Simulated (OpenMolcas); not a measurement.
# InSiH3ClO (SMILES [SiH3][O][In][Cl]): a chain of runs

Aim: the energy (ROHF/ANO-RCC-MB), then the energy (CASSCF(3,3)/ANO-RCC-VDZP), then an energy scan (CASPT2(3,3)/ANO-RCC-VDZP), then an energy scan (SC-NEVPT2(3,3)/ANO-RCC-VDZP), then the energy along one coordinate (MC-PDFT[tPBE](3,3)/ANO-RCC-VDZP) of InSiH3ClO. 

Program for the calculation: OpenMolcas 26.06.

### 1 The structure to begin with

The species is InSiH3ClO (7 atoms), meant as a doublet with charge 0. SMILES: `[SiH3][O][In][Cl]`. The coordinates come from a PBE0-D4/def2-TZVP relaxation. This is one conformer, not always the lowest.

Bond lengths: Si1–O2 1.634 Å, O2–In3 1.993 Å, In3–Cl4 2.351 Å, Si1–H5 1.491 Å, Si1–H6 1.486 Å, Si1–H7 1.491 Å. Angles: Si1–O2–In3 137.3°, O2–In3–Cl4 115.6°, O2–Si1–H5 111.6°, O2–Si1–H6 108.5°, O2–Si1–H7 111.6°, H5–Si1–H6 108.8°, H5–Si1–H7 107.5°, H6–Si1–H7 108.8°.

### 2 A single-point energy at ROHF/ANO-RCC-MB (DKH2) (run 1)

File mol.xyz:

```xyz
7

Si     0.016600     1.144600     0.460800
O      0.203700    -0.441600     0.114500
In    -0.437600    -1.723300    -1.270600
Cl     0.330700    -3.933200    -1.041200
H      0.496200     2.009500    -0.655300
H      0.803700     1.457800     1.681900
H     -1.413400     1.486100     0.709900
```

File step1.input:

```
&gateway
 coord
 mol.xyz
 basis
 ANO-RCC-MB
 group
 NoSym

&seward

&scf
 uhf
 spin
 2
 prorbitals
 0

&rasscf
 fileorb
 $Project.UnaOrb
 spin
 2
 nactel
 1 0 0
 inactive
 45
 ras2
 1
 outorbitals
 Canonical
 orblisting
 Nothing
```

Started as:

```console
$ export MOLCAS_MEM=1860
$ pymolcas step1.input > step1.log
```

Log (excerpt; [...] marks lines left out):

```text
--- Start Module: gateway ---
[...]
--- Stop Module: gateway /rc=_RC_ALL_IS_WELL_ ---
[...]
      Basis functions           53
[...]
--- Start Module: scf ---
[...]
       Convergence after  14 Iterations
[...]
::    Total SCF energy                              -6704.0894427917
[...]
      Total spin, S                                     0.5097239797
[...]
--- Stop Module: scf /rc=_RC_ALL_IS_WELL_ ---
--- Start Module: rasscf ---
[...]
      Number of active orbitals                  1
[...]
      Spin quantum number                      0.5
[...]
      Active orbitals                            1
[...]
      Number of CSFs                             1
[...]
      Number of root(s) required                 1
[...]
      Convergence after 13 iterations
[...]
      printout of CI-coefficients larger than  0.05 for root  1
      energy=   -6704.086691
      conf/sym  1     Coeff  Weight
             1  u   1.00000 1.00000
      Natural orbitals and occupation numbers for root  1
      sym 1:   1.000000
      ************************************************************************************************************************
      *                                                    Final results                                                     *
[...]
::    RASSCF root number  1 Total energy:  -6704.08669076
[...]
      Total electronic charge=   91.000000
      Total            charge=   -0.000000
[...]
      Dipole Moment (debye):
      Origin of the operator (angstrom)=   -0.1783   -1.5523   -0.8429
                   X= -2.0905E+00               Y=  2.5705E+00               Z= -1.9383E+00           Total=  3.8386E+00
      Quadrupole Moment (debye*angstrom):
[...]
--- Stop Module: rasscf /rc=_RC_ALL_IS_WELL_ ---
[...]
```

Wall time 6.9 s (1 thread of Intel Xeon 6975P-C (Granite Rapids), shared host); peak memory 0.42 GiB.

### 3 The energy at CASSCF(3,3)/ANO-RCC-VDZP (DKH2, RICD fitting) (run 2)

mol.xyz is that of step 2.

File step2.input:

```
>>> EXPORT MOLCAS_PRINT=2
&gateway
coord = mol.xyz
basis = ANO-RCC-MB
group = NoSym
&seward
&rasscf
fileorb = $CurrDir/step1.RasOrb
alter = 2
1 39 45
1 47 53
spin = 2
nactel = 3 0 0
inactive = 44
ras2 = 3
orblisting = Nothing
>>> COPY $Project.RunFile RUNFIL1
>>> COPY $Project.RasOrb INPORB
&gateway
coord = mol.xyz
basis = ANO-RCC-VDZP
group = NoSym
ricd
&seward
>>> COPY $Project.RunFile RUNFIL2
&expbas
&rasscf
fileorb = $Project.ExpOrb
spin = 2
nactel = 3 0 0
inactive = 44
ras2 = 3
orblisting = Nothing
```

Started as:

```console
$ export MOLCAS_MEM=1860
$ pymolcas step2.input > step2.log
```

Log (excerpt; [...] marks lines left out):

```text
--- Start Module: gateway ---
[...]
      Basis functions           53
[...]
      Number of active orbitals                  3
[...]
      Spin quantum number                      0.5
[...]
      Active orbitals                            3
[...]
      Number of CSFs                             8
[...]
      Number of root(s) required                 1
[...]
      Convergence after 39 iterations
[...]
      printout of CI-coefficients larger than  0.05 for root  1
      energy=   -6704.102223
      conf/sym  111     Coeff  Weight
             1  2u0   0.99240 0.98485
             5  02u  -0.06089 0.00371
             8  0u2   0.08764 0.00768
      Natural orbitals and occupation numbers for root  1
      sym 1:   1.973515   1.002207   0.024279
      ************************************************************************************************************************
      *                                                    Final results                                                     *
[...]
::    RASSCF root number  1 Total energy:  -6704.10222260
[...]
      Basis functions          108
[...]
--- Start Module: expbas ---
[...]
      Convergence after 22 iterations
[...]
::    RASSCF root number  1 Total energy:  -6704.35280599
[...]
```

It took 24 s on 1 thread of Intel Xeon 6975P-C (Granite Rapids), shared host; peak memory 0.42 GiB.

### 4 An energy scan at CASPT2(3,3)/ANO-RCC-VDZP (DKH2, RICD fitting, ipea shift 0.25 Eh, pt2 variant SS) (run 3)

File step3.inp:

```
>>> COPY $CurrDir/step2.RasOrb $Project.RasOrb
>>> ForEach K in (1, 2, 3, 4, 5, 6, 7, 8, 9)
&gateway
coord
$CurrDir/point$K.xyz
basis
ANO-RCC-VDZP
group
NoSym
ricd
&seward
&rasscf
fileorb
$Project.RasOrb
spin
2
nactel
3 0 0
inactive
44
ras2
3
orblisting
Nothing
&caspt2
imaginary
0.2
frozen
29
>>> EndDo
```

Started as:

```console
$ export MOLCAS_MEM=1860
$ pymolcas step3.inp > step3.log
```

Log:

```text
--- Start Module: gateway ---

                                              &GATEWAY

                       available to each process: 1.9 GB of memory, 1 thread

++    Symmetry information:
      ---------------------

                    Character Table for C1

                             E
                    a        1  x, y, xy, Rz, z, xz, Ry, yz, Rx, I
--

++    Basis set information:
      ----------------------

      Basis set label: SI.ANO-RCC...4S3P1D.

      Electronic valence basis set:
      ------------------
      Associated Effective Charge  14.000000 au
      Associated Actual Charge     14.000000 au
      Nuclear Model: Point charge

      Shell  nPrim  nBasis  Cartesian Spherical Contaminant
         s      17       4        X
         p      12       3        X
         d       5       1                 X

      Basis set label: O.ANO-RCC...3S2P1D.

      Electronic valence basis set:
      ------------------
      Associated Effective Charge   8.000000 au
      Associated Actual Charge      8.000000 au
      Nuclear Model: Point charge

      Shell  nPrim  nBasis  Cartesian Spherical Contaminant
         s      14       3        X
         p       9       2        X
         d       4       1                 X

      Basis set label: IN.ANO-RCC...6S5P3D1F.

      Electronic valence basis set:
      ------------------
      Associated Effective Charge  49.000000 au
      Associated Actual Charge     49.000000 au
      Nuclear Model: Point charge

      Shell  nPrim  nBasis  Cartesian Spherical Contaminant
         s      22       6        X
         p      19       5        X
         d      13       3                 X
         f       5       1                 X

      Basis set label: CL.ANO-RCC...4S3P1D.

      Electronic valence basis set:
      ------------------
      Associated Effective Charge  17.000000 au
      Associated Actual Charge     17.000000 au
      Nuclear Model: Point charge

      Shell  nPrim  nBasis  Cartesian Spherical Contaminant
         s      17       4        X
         p      12       3        X
         d       5       1                 X

      Basis set label: H.ANO-RCC...2S1P.

      Electronic valence basis set:
      ------------------
      Associated Effective Charge   1.000000 au
      Associated Actual Charge      1.000000 au
      Nuclear Model: Point charge

      Shell  nPrim  nBasis  Cartesian Spherical Contaminant
         s       8       2        X
         p       4       1        X
--

++    Molecular structure info:
      -------------------------

                    ************************************************
                    **** Cartesian Coordinates / bohr, angstrom ****
                    ************************************************

     Center  Label                x              y              z                     x              y              z
        1      SI1              0.066700       1.863459       0.805394              0.035296       0.986100       0.426196
        2      O2               0.384937      -0.834503       0.216374              0.203700      -0.441600       0.114500
        3      IN3             -0.826944      -3.256565      -2.401086             -0.437600      -1.723300      -1.270600
        4      CL4              0.624932      -7.432671      -1.967583              0.330700      -3.933200      -1.041200
        5      H5               0.973012       3.497883      -1.303730              0.514896       1.851000      -0.689904
        6      H6               1.554103       2.455321       3.112938              0.822396       1.299300       1.647296
        7      H7              -2.635609       2.508800       1.276124             -1.394704       1.327600       0.675296

                    ***************************************
                    *    InterNuclear Distances / bohr    *
                    ***************************************

               1 SI1           2 O2            3 IN3           4 CL4           5 H5            6 H6
    1 SI1      0.000000
    2 O2       2.779788        0.000000
    3 IN3      6.106943        3.766449        0.000000
    4 CL4      9.716947        6.954357        4.442491        0.000000
    5 H5       2.818004        4.628835        7.075776       10.956225        0.000000
    6 H6       2.808457        4.536516        8.288516       11.155601        4.575102        0.000000
    7 H7       2.817893        4.628655        7.073371       10.953795        4.544896        4.574979

               7 H7
    7 H7       0.000000

                    *******************************************
                    *    InterNuclear Distances / angstrom    *
                    *******************************************

               1 SI1           2 O2            3 IN3           4 CL4           5 H5            6 H6
    1 SI1      0.000000
    2 O2       1.471000        0.000000
    3 IN3      3.231655        1.993119        0.000000
    4 CL4      5.141987        3.680087        2.350865        0.000000
    5 H5       1.491223        2.449474        3.744339        5.797785        0.000000
    6 H6       1.486172        2.400621        4.386094        5.903290        2.421040        0.000000
    7 H7       1.491165        2.449379        3.743067        5.796498        2.405055        2.420974

               7 H7
    7 H7       0.000000

[... 157 lines left out ...]
      Convergence after 18 iterations
[... 12 lines left out ...]
      conf/sym  111     Coeff  Weight
[... 14 lines left out ...]
      RASSCF energy for state  1                  -6704.32783678
[... 42 lines left out ...]
      Dipole Moment (debye):
[... 150 lines left out ...]
      Imaginary shift                            0.20
[... 49 lines left out ...]
      Total energy:           -6705.1193258357
[... 310 lines left out ...]
                                         RASSCF iterations: Energy and convergence statistics
[... 22 lines left out ...]
      energy=   -6704.352804
[... 11 lines left out ...]
++    Final optimization conditions:
[... 17 lines left out ...]
      Von Neumann Entropy (Root   1) =  0.57874
[... 136 lines left out ...]
 ###    WARNING: User changed nr of frozen orbitals.                         ###
[... 87 lines left out ...]
      Reference energy:       -6704.3528036732
[... 246 lines left out ...]
      Nuclear repulsion energy =  512.98430225
[... 89 lines left out ...]
      printout of CI-coefficients larger than  0.05 for root  1
[... 10 lines left out ...]
      *                                                    Final results                                                     *
[... 19 lines left out ...]
::    RASSCF root number  1 Total energy:  -6704.34056996
[... 125 lines left out ...]
      Spin density orbitals for root   1 are written to the SPDORB.1 file
[... 97 lines left out ...]
  FINAL CASPT2 RESULT:
[... 30 lines left out ...]
::    CASPT2 Root  1     Total energy:  -6705.14260700
[... 304 lines left out ...]
      Note: transformation to natural orbitals
[... 10 lines left out ...]
      Natural orbitals and occupation numbers for root  1
[... 20 lines left out ...]
      Final state energy(ies):
[... 127 lines left out ...]
      Natural orbitals for root   1 are written to the RASORB.1 file
[... 72 lines left out ...]
 Compute H0 matrices for state    1
[... 35 lines left out ...]
      Reference weight:           0.80038
[... 332 lines left out ...]
      Dipole Moment (debye):
[... 149 lines left out ...]
      Imaginary shift                            0.20
[... 50 lines left out ...]
      Total energy:           -6705.0497050881
[... 310 lines left out ...]
                                         RASSCF iterations: Energy and convergence statistics
[... 22 lines left out ...]
      energy=   -6704.203048
[... 12 lines left out ...]
++    Final optimization conditions:
[... 17 lines left out ...]
      Von Neumann Entropy (Root   1) =  1.10662
[... 137 lines left out ...]
 ###    WARNING: User changed nr of frozen orbitals.                         ###
[... 87 lines left out ...]
      Reference energy:       -6704.2030483289
[... 246 lines left out ...]
      Nuclear repulsion energy =  457.36446372
[... 89 lines left out ...]
      printout of CI-coefficients larger than  0.05 for root  1
[... 14 lines left out ...]
      *                                                    Final results                                                     *
[... 19 lines left out ...]
::    RASSCF root number  1 Total energy:  -6704.18586823
[... 126 lines left out ...]
      Spin density orbitals for root   1 are written to the SPDORB.1 file
[... 96 lines left out ...]
  FINAL CASPT2 RESULT:
[... 30 lines left out ...]
::    CASPT2 Root  1     Total energy:  -6704.96153575
[... 304 lines left out ...]
      Note: transformation to natural orbitals
[... 10 lines left out ...]
      Natural orbitals and occupation numbers for root  1
[... 20 lines left out ...]
      Final state energy(ies):
[... 128 lines left out ...]
      Natural orbitals for root   1 are written to the RASORB.1 file
[... 72 lines left out ...]
 Compute H0 matrices for state    1
[... 32 lines left out ...]
      Reference weight:           0.80852
[... 319 lines left out ...]
      Convergence after 15 iterations
[... 12 lines left out ...]
      conf/sym  111     Coeff  Weight
[... 16 lines left out ...]
      RASSCF energy for state  1                  -6704.18197857
[... 42 lines left out ...]
      Dipole Moment (debye):
[... 78 lines left out ...]
      NBO located      1.000 non-bonded electrons on atom IN3
      NBO located      1.000 non-bonded electrons on atom IN3
      NBO located      1.000 non-bonded electrons on atom IN3
      NBO located      1.000 non-bonded electrons on atom IN3
      NBO located      1.010 non-bonded electrons on atom CL4
      NBO located      0.998 non-bonded electrons on atom CL4
      NBO located      1.000 non-bonded electrons on atom CL4
      NBO located      1.000 non-bonded electrons on atom CL4
      NBO located      1.000 non-bonded electrons on atom CL4
      NBO located      1.000 non-bonded electrons on atom CL4
      NBO located      1.000 non-bonded electrons on atom CL4
      The remaining    9.972 electrons are to be considered as diffuse
--

--

      Average orbitals are written to the RASORB file
      Natural orbitals for root   1 are written to the RASORB.1 file
      Spin density orbitals for root   1 are written to the SPDORB.1 file

--- Stop Module: rasscf /rc=_RC_ALL_IS_WELL_ ---
--- Module rasscf spent 5 seconds ---

--- Start Module: caspt2 ---

                                              &CASPT2

                       available to each process: 1.9 GB of memory, 1 thread

 ###############################################################################
 ###    WARNING: User changed nr of frozen orbitals.                         ###
 ###############################################################################

++    Wave function specifications:
      -----------------------------

      Number of closed shell electrons          30
      Number of electrons in active shells       3
      Max number of holes in RAS1 space          0
      Max number of electrons in RAS3 space      0
      Number of inactive orbitals               15
      Number of active orbitals                  3
      Number of secondary orbitals              61
      Spin quantum number                      0.5
      State symmetry                             1
      Number of CSFs                             8
      Number of CASSCF root(s) available         1
      CASPT2 state passed to geometry opt.       1
      A file JOBMIX will be created
      This is a CASSCF or RASSCF reference function
--

++    Orbital specifications:
      -----------------------

      Symmetry species                           1
                                                 a
      Frozen orbitals                           29
      Inactive orbitals                         15
      Active orbitals                            3
      Secondary orbitals                        61
      Deleted orbitals                           0
      Number of basis functions                108
--

++    CASPT2 specifications:
      ----------------------

      Type of calculation                        SS-CASPT2
      Fock operator                              state-specific
      IPEA shift                                 0.25
      Real shift                                 0.00
      Imaginary shift                            0.20
      The input orbitals will be transformed to quasi-canonical
--

--------------------------------------------------------------------------------
 Estimated memory requirements:
  POLY3 :                   250248
  RHS:                      728804
  SIGMA :                   703840
  PRPCTL:                        0
 Available workspace:    232484808

++ CASPT2 computation for group   1

********************************************************************************
 Multi-State initialization phase begins for group   1
--------------------------------------------------------------------------------
********************************************************************************
 Compute H0 matrices for state    1
--------------------------------------------------------------------------------
--------------------------------------------------------------------------------
 H0 matrices have been computed.

********************************************************************************
  CASPT2 EQUATION SOLUTION
--------------------------------------------------------------------------------

  Total nr of CASPT2 parameters:
   Before reduction:      664083
   After  reduction:      654852

 Variance of |WF0>:       3.1794420133

 The contributions to the second order correlation energy in atomic units.
-----------------------------------------------------------------------------------------------------------------------------
  IT.      VJTU        VJTI        ATVX        AIVX        VJAI        BVAT        BJAT        BJAI        TOTAL       RNORM
-----------------------------------------------------------------------------------------------------------------------------
   1    -0.000005   -0.000060   -0.000005   -0.015095   -0.029718   -0.001169   -0.089441   -0.628493   -0.763985    0.001707
   2    -0.000005   -0.000060   -0.000005   -0.015149   -0.029729   -0.001176   -0.089539   -0.628508   -0.764171    0.000153
   3    -0.000005   -0.000060   -0.000005   -0.015150   -0.029729   -0.001176   -0.089540   -0.628507   -0.764172    0.000022
   4    -0.000005   -0.000060   -0.000005   -0.015150   -0.029729   -0.001176   -0.089538   -0.628507   -0.764170    0.000002
-----------------------------------------------------------------------------------------------------------------------------

  FINAL CASPT2 RESULT:

      Reference energy:       -6704.1819785661
      E2 (Non-variational):      -0.7641702631
      Shift correction:          -0.0038375632
      E2 (Variational):          -0.7680078263
      Total energy:           -6704.9499863924
      Residual norm:              0.0000004630
      Reference weight:           0.80899

      Contributions to the CASPT2 correlation energy
      Active & Virtual Only:         -0.0011808944
      One Inactive Excited:          -0.1046933503
      Two Inactive Excited:          -0.6582960183

++ Denominators, etc.
--------------------------------------------------------------------------------------------------------------
 Report on small energy denominators, large coefficients, and large energy contributions.
CASE  SYMM ACTIVE-MIX  NON-ACTIVE INDICES          DENOMINATOR     RHS VALUE       COEFFICIENT     CONTRIBUTION
VJTU     1  Mu1.0001  In1.043                       0.27611362     -0.00000027      0.00000018     -0.00000000
VJTU     1  Mu1.0002  In1.043                       0.28850367      0.00000025     -0.00000006     -0.00000000
VJTU     1  Mu1.0001  In1.044                       0.27566949      0.00012099     -0.00004034     -0.00000000
[... 16 lines of this table left out ...]
BJAIM    1  Se1.074 In1.043 Se1.074 In1.044         2.38552406      0.06030595     -0.02511490     -0.00151458
--

   (Skipping property calculation,
    use PROP keyword to activate)
--

  Total CASPT2 energies:
::    CASPT2 Root  1     Total energy:  -6704.94998639

  A NEW JOBIPH FILE NAMED 'JOBMIX' IS PREPARED.
********************************************************************************
--- Stop Module: caspt2 /rc=_RC_ALL_IS_WELL_ ---
--- Module caspt2 spent 1 second ---

>>> END FOREACH

.##################.
.# Happy landing! #.
.##################.

    Timing: Wall=174.28 User=162.18 System=11.92
```

Run time: 2.9 min. Hardware: 1 thread of Intel Xeon 6975P-C (Granite Rapids), shared host; peak memory 0.37 GiB.

The scan, from its lowest point:

| O2–Si1 (Å) | energy (kJ/mol) |
| --- | --- |
| 1.471 | 79.5 |
| 1.634 | 0.0 |
| 1.798 | 18.4 |
| 2.043 | 111.3 |
| 2.370 | 262.3 |
| 2.778 | 410.8 |
| 3.269 | 493.8 |
| 3.922 | 517.6 |
| 4.903 | 524.1 |

(Part 1 of 3 ends here.)
